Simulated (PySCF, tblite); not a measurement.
# C₅H₁₂GeN₂O: geometry, infrared bands and NMR shifts

Wanted: the infrared bands and NMR shifts of C₅H₁₂GeN₂O (`C=C[C@@H](NC=O)[Ge@@H]([CH3])[NH2]`), by calculation.

Programs: tblite 0.8.0 and PySCF 2.14.0, with density-fitted response routines of our own. Each step states its level of theory. These are calculated values for one molecule in the gas phase, unless marked as measured. Atoms are numbered from 0 throughout.

### Step 1. The starting structure

21 atoms, charge 0, multiplicity 1; geometry from: force field or distance geometry start.

Bonds of the start (Å): C0–C1 1.33, C1–C2 1.52, C2–N3 1.47, N3–C4 1.44, C4–O5 1.25, C2–Ge6 1.95, Ge6–C7 1.95, Ge6–N8 1.86, C0–H9 1.10, C0–H10 1.09, C1–H11 1.08, C2–H12 1.11, N3–H13 1.03, C4–H14 1.08, Ge6–H15 1.56, C7–H16 1.11, C7–H17 1.12, C7–H18 1.10, N8–H19 1.05, N8–H20 1.04.

### Step 2. Relaxing the molecule with GFN2-xTB

Job settings and geometry (Å):

```
{"job": {"kind": "relax", "xc": "GFN2-xTB", "basis": "xTB"}, "charge": 0, "multiplicity": 1}
C     -2.444200     0.715600     1.732100
C     -1.348500     1.050000     1.054400
C     -0.350700    -0.010700     0.630500
N     -0.967800    -0.867600    -0.390900
C     -0.676700    -2.275000    -0.471100
O      0.063000    -2.841600     0.362300
Ge     1.241800     0.830900    -0.122300
C      2.579400    -0.533400    -0.487500
N      0.819700     1.718700    -1.697300
H     -3.152700     1.490400     2.047100
H     -2.676700    -0.318700     1.973300
H     -1.160800     2.089800     0.846800
H     -0.058300    -0.593900     1.529200
H     -1.527100    -0.443100    -1.151200
H     -1.102000    -2.844400    -1.285900
H      1.814200     1.837000     0.920100
H      2.801400    -1.092600     0.443000
H      2.178400    -1.244200    -1.256400
H      3.497400    -0.054600    -0.865700
H      0.047600     2.388600    -1.464800
H      0.413800     1.015900    -2.346000
```

Run with:

```console
$ OMP_NUM_THREADS=1 python probes_run.py task.json out
```

The driver reads the jobs from task.json and runs them one after another.

**Question.** This job is followed by: GFN2-xTB harmonic vibrations, gas phase; GIAO PBE0/pcSseg-1 NMR shielding, non-relativistic, gas phase. Predict these results of the whole session: strongest single infrared mode (GFN2-xTB); zero-point energy (GFN2-xTB); 13C shifts against TMS (PBE0/pcSseg-1); 1H shifts against TMS (PBE0/pcSseg-1, means over atoms taken as alike); 15N shifts against NH3 (PBE0/pcSseg-1); 17O shifts against H2O (PBE0/pcSseg-1); 73Ge shifts against GeMe4 (PBE0/pcSseg-1).

**Answer**, as computed:

| quantity | value |
| --- | --- |
| strongest single infrared mode (GFN2-xTB) | 1810 cm⁻¹, 531 km/mol |
| zero-point energy (GFN2-xTB) | 101.7 kcal/mol |
| 13C shifts against TMS (PBE0/pcSseg-1) | 164.5, 146.6, 112.5, 53.2, 2.8 ppm |
| 1H shifts against TMS (PBE0/pcSseg-1, means over atoms taken as alike) | 8.30, 6.33, 5.25, 5.08, 5.04, 4.76, 3.18, 0.60, 0.55 ppm |
| 15N shifts against NH3 (PBE0/pcSseg-1) | 143.8, 18.4 ppm |
| 17O shifts against H2O (PBE0/pcSseg-1) | 384.3 ppm |
| 73Ge shifts against GeMe4 (PBE0/pcSseg-1) | -31 ppm |

In words: Relaxing lowered the energy by 1.060 eV in 264 steps; the close pair that moved most is C2–Ge6, from 1.952 to 2.080 Å. All 57 modes are real, so the xTB geometry is a minimum. The strongest single mode, at 1810 cm⁻¹, moves mainly H15. Unscaled tight-binding wavenumbers are off by several per cent, some by more. Its intensities can rank the bands wrongly. The most deshielded carbon is C4 (amide carbonyl carbon), at 164.5 ppm: it is a carbonyl in resonance with an O or N lone pair, the region of acids, esters and amides. At PBE0/pcSseg-1: Shielding is most anisotropic at O5 (span 672 ppm, paramagnetic term -454 ppm). Spin-orbit coupling is left out, which matters for shieldings and couplings at and beside the heavy atoms.

Wall-clock times with 21 atoms in the input: PBE0/pcSseg-1 NMR shielding in PySCF, 61 s, on one thread of Arm Neoverse V2. The hosts were shared, so the times are rough.
